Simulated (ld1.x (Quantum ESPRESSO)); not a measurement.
# Tin: generating and testing an ultrasoft potential

Aim: build the potential from the settings below, then test how well it stands in for the atom: other configurations, scattering, ghost states and the plane-wave cutoff that it needs.

Program: ld1.x (Quantum ESPRESSO) 7.5. Reference atom: PBE, scalar-relativistic, spherical and spin-unpolarised. All values are calculated.

**1. Settings**

Typed settings, in words:

```
element                 : tin (Sn, Z = 50)
type                    : ultrasoft
frozen core             : [Ar] 3d10
valence charge          : 22
reference configuration : 4s2 4p6 4d10 5s2 5p2
partial waves           : 4s (bound): rcut 1.15, rcutus 1.25 bohr; 5s (bound): rcut 1.15, rcutus 1.25 bohr; 4p (bound): rcut 1.15, rcutus 1.35 bohr; 5p (bound): rcut 1.15, rcutus 1.35 bohr; 4d (bound): rcut 0.95, rcutus 1.05 bohr; 4d channel at -1.1 Ry: rcut 0.95, rcutus 1.05 bohr
local potential         : all-electron potential smoothed inside 1.05 bohr (lloc = -1)
core correction         : Bessel-smoothed model core inside 0.55 bohr
augmentation charge     : PSQ, inside the norm-conserving radii
```

The nodes and maxima of the atom's own shells, from an earlier all-electron run, set the scale for the radii.

All-electron outer shells of the reference configuration (PBE, scalar-relativistic, ld1.x):

```json
{"shell": "3p", "level (eV)": "-698.81", "outermost node (bohr)": "0.14", "outermost maximum (bohr)": "0.30"}
{"shell": "3d", "level (eV)": "-473.43", "outermost node (bohr)": "–", "outermost maximum (bohr)": "0.25"}
{"shell": "4s", "level (eV)": "-133.93", "outermost node (bohr)": "0.40", "outermost maximum (bohr)": "0.74"}
{"shell": "4p", "level (eV)": "-89.70", "outermost node (bohr)": "0.41", "outermost maximum (bohr)": "0.79"}
{"shell": "4d", "level (eV)": "-25.84", "outermost node (bohr)": "0.39", "outermost maximum (bohr)": "0.88"}
{"shell": "5s", "level (eV)": "-10.55", "outermost node (bohr)": "0.98", "outermost maximum (bohr)": "2.01"}
{"shell": "5p", "level (eV)": "-3.69", "outermost node (bohr)": "1.09", "outermost maximum (bohr)": "2.55"}
```

**2. The generation run**

File Sn.in:

```
 &input
   title='Sn', zed=50., rel=1, dft='PBE', iswitch=3,
   config='[Kr] 4d10 5s2 5p2',
   nld=3, rlderiv=1.50, eminld=-12.0, emaxld=5.0, deld=0.04
 /
 &inputp
   pseudotype=3, tm=.true., lloc=-1, rcloc=1.05,
   nlcc=.true., new_core_ps=.true., rcore=0.55,
   which_augfun='PSQ', rmatch_augfun_nc=.true.,
   file_pseudopw='Sn.UPF', file_wfcaegen='ae.wfc', file_wfcncgen='nc.wfc', file_beta='beta', file_chi='chi', file_wfcusgen='us.wfc'
 /
6
4S  1  0   2.00   0.00  1.15  1.25  0.0
5S  2  0   2.00   0.00  1.15  1.25  0.0
4P  2  1   6.00   0.00  1.15  1.35  0.0
5P  3  1   2.00   0.00  1.15  1.35  0.0
4D  3  2  10.00   0.00  0.95  1.05  0.0
4D  3  2   0.00  -1.10  0.95  1.05  0.0
 &test
   configts(1)='4s2 4p6 4d10 5s2 5p2'
 /
```

On the command line:

```bash
ld1.x < Sn.in > Sn.out
```

What the program wrote to Sn.out (without the banner and most projector matrices):

```text
     Program LD1 v.7.5
     --------------------------- All-electron run ----------------------------

     Sn
     scalar relativistic calculation

     atomic number is 50.00
     dft =PBE   lsd =0 sic =0 latt =0  beta=0.20 tr2=1.0E-14
     Exchange-correlation= PBE
                           (   1   4   3   4   0   0   0)
     mesh =1243 r(mesh) = 100.78374 a.u. xmin = -7.00 dx = 0.01250
     1 Ry =  13.60569312 eV, c = 137.03599908

     n l     nl                  e(Ry)          e(Ha)          e(eV)
     1 0     1S 1( 2.00)     -2132.5094     -1066.2547    -29014.2686
     2 0     2S 1( 2.00)      -321.9321      -160.9660     -4380.1088
     2 1     2P 1( 6.00)      -288.9932      -144.4966     -3931.9523
     3 0     3S 1( 2.00)       -62.1247       -31.0624      -845.2497
     3 1     3P 1( 6.00)       -51.3616       -25.6808      -698.8107
     4 0     4S 1( 2.00)        -9.8437        -4.9218      -133.9301
     4 1     4P 1( 6.00)        -6.5928        -3.2964       -89.7001
     3 2     3D 1(10.00)       -34.7961       -17.3980      -473.4246
     4 2     4D 1(10.00)        -1.8991        -0.9496       -25.8391
     5 0     5S 1( 2.00)        -0.7753        -0.3877       -10.5488
     5 1     5P 1( 2.00)        -0.2715        -0.1358        -3.6941

     final scf error:  8.2E-15 reached in  31 iterations

     Etot =  -12354.410875 Ry,   -6177.205437 Ha, -168090.323077 eV

     Ekin =   12899.149735 Ry,    6449.574868 Ha,  175501.872843 eV
     Encl =  -29875.374000 Ry,  -14937.687000 Ha, -406475.170578 eV
     Eh   =    4951.344976 Ry,    2475.672488 Ha,   67366.480290 eV
     Exc  =    -329.531586 Ry,    -164.765793 Ha,   -4483.505633 eV

     normalization and overlap integrals

     s(1S/1S) =  1.000000  <r> =   0.0291  <r2> =    0.0011  r(max) =   0.0188
     s(2S/2S) =  1.000000  <r> =   0.1255  <r2> =    0.0186  r(max) =   0.1054
     s(2P/2P) =  1.000000  <r> =   0.1096  <r2> =    0.0147  r(max) =   0.0853
     s(3S/3S) =  1.000000  <r> =   0.3393  <r2> =    0.1317  r(max) =   0.3090
     s(3P/3P) =  1.000000  <r> =   0.3377  <r2> =    0.1323  r(max) =   0.3013
     s(4S/4S) =  1.000000  <r> =   0.8186  <r2> =    0.7582  r(max) =   0.7412
     s(4P/4P) =  1.000000  <r> =   0.8859  <r2> =    0.8969  r(max) =   0.7890
     s(3D/3D) =  1.000000  <r> =   0.3146  <r2> =    0.1175  r(max) =   0.2498
     s(4D/4D) =  1.000000  <r> =   1.0991  <r2> =    1.4383  r(max) =   0.8829
     s(5S/5S) =  1.000000  <r> =   2.3966  <r2> =    6.5684  r(max) =   2.0147
     s(5P/5P) =  1.000000  <r> =   3.2510  <r2> =   12.4120  r(max) =   2.5548

     ------------------------ End of All-electron run ------------------------

     --------------------- Generating US pseudopotential ---------------------

      Generating local potential from pseudized AE potential:
      Matching radius rcloc =   1.0500

      Local pseudo, rcloc= 1.039 Estimated cut-off energy=    23.17 Ry

      Computing core charge for nlcc:

       r > 0.56 : true rho core
      Core charge pseudized with two Bessel functions
      Integrated core pseudo-charge :  16.54
      Wfc-us  4S rcutus= 1.237  Estimated cut-off energy=    35.48 Ry
      Wfc-us  5S rcutus= 1.237  Estimated cut-off energy=    70.28 Ry
      Wfc-us  4P rcutus= 1.334  Estimated cut-off energy=    47.70 Ry
      Wfc-us  5P rcutus= 1.334  Estimated cut-off energy=    86.93 Ry
      Wfc-us  4D rcutus= 1.039  Estimated cut-off energy=   105.00 Ry
      Wfc-us  4D rcutus= 1.039  Estimated cut-off energy=   106.86 Ry

     Q pseudized with Bessel functions
     Expected ecutrho=     470.8465 due to l1=  2   l2=  2

     ------------------- End of pseudopotential generation -------------------

     [... the all-electron block is printed once more ...]


     Computing logarithmic derivative in   1.50192
     Computing logarithmic derivative in   1.50192
     Computing the partial wave expansion
     R is outside the sphere for l=    0 j= 0.00
     R is outside the sphere for l=    0 j= 0.00
     R is outside the sphere for l=    1 j= 0.00
     R is outside the sphere for l=    1 j= 0.00
     R is outside the sphere for l=    2 j= 0.00
     R is outside the sphere for l=    2 j= 0.00

     ---------------------- Testing the pseudopotential ----------------------

     Sn
     scalar relativistic calculation

     atomic number is 50.00   valence charge is 22.00
     dft =PBE   lsd =0 sic =0 latt =0  beta=0.20 tr2=1.0E-14
     mesh =1243 r(mesh) = 100.78374 xmin = -7.00 dx = 0.01250

     n l     nl             e AE (Ry)        e PS (Ry)    De AE-PS (Ry)
     1 0     4S   1( 2.00)       -9.84368       -9.84346       -0.00022
     2 1     4P   1( 6.00)       -6.59284       -6.59266       -0.00018
     3 2     4D   1(10.00)       -1.89914       -1.89902       -0.00012
     2 0     5S   1( 2.00)       -0.77532       -0.77527       -0.00006
     3 1     5P   1( 2.00)       -0.27151       -0.27149       -0.00002

     eps = 3.9E-15  iter =  8

     Etot =  -12354.410875 Ry,   -6177.205437 Ha, -168090.323077 eV
     Etotps =  -514.951562 Ry,    -257.475781 Ha,   -7006.272926 eV

     Ekin =     176.679321 Ry,      88.339660 Ha,    2403.844618 eV
     Encl =    -956.719502 Ry,    -478.359751 Ha,  -13016.831955 eV
     Ehrt =     359.425784 Ry,     179.712892 Ha,    4890.236919 eV
     Ecxc =    -126.278967 Ry,     -63.139483 Ha,   -1718.112871 eV
     (Ecc =     -84.574600 Ry,     -42.287300 Ha,   -1150.696058 eV)
     Epseu=      31.941803 Ry,      15.970901 Ha,     434.590363 eV

     ---------------------- End of pseudopotential test ----------------------
```

Wall time 1.9 s (1 thread, shared host). (Generation and the later configuration tests together.)

All-electron and pseudo partial waves u(r) = r·R(r), from the program's wave files:

```tsv
r (bohr)	4s AE	4s PS	4d AE	4d PS
0.068	0.4293	0.3027	-0.1523	0.0029
0.135	0.1154	0.5891	-0.4360	0.0223
0.202	-0.5490	0.8527	-0.5431	0.0706
0.270	-0.7229	1.0870	-0.4399	0.1555
0.338	-0.4457	1.2801	-0.2061	0.2749
0.405	0.0186	1.4246	0.0701	0.4175
0.473	0.4921	1.5224	0.3413	0.5729
0.540	0.8657	1.5705	0.5709	0.7206
0.608	1.1215	1.5733	0.7546	0.8500
0.675	1.2575	1.5356	0.8854	0.9471
0.742	1.2998	1.4645	0.9710	1.0101
0.810	1.2724	1.3659	1.0186	1.0408
0.878	1.1983	1.2494	1.0347	1.0445
0.945	1.0987	1.1252	1.0273	1.0297
1.013	0.9850	0.9971	1.0023	1.0024
1.080	0.8703	0.8746	0.9657	0.9657
1.148	0.7577	0.7585	0.9205	0.9205
1.215	0.6543	0.6543	0.8711	0.8711
1.283	0.5590	0.5590	0.8186	0.8186
1.350	0.4755	0.4755	0.7660	0.7660
1.418	0.4012	0.4012	0.7131	0.7131
1.485	0.3378	0.3378	0.6625	0.6625
1.553	0.2825	0.2825	0.6130	0.6130
1.620	0.2361	0.2361	0.5666	0.5666
1.688	0.1961	0.1961	0.5221	0.5221
1.755	0.1630	0.1630	0.4810	0.4810
```

[end of part 1 of 2]
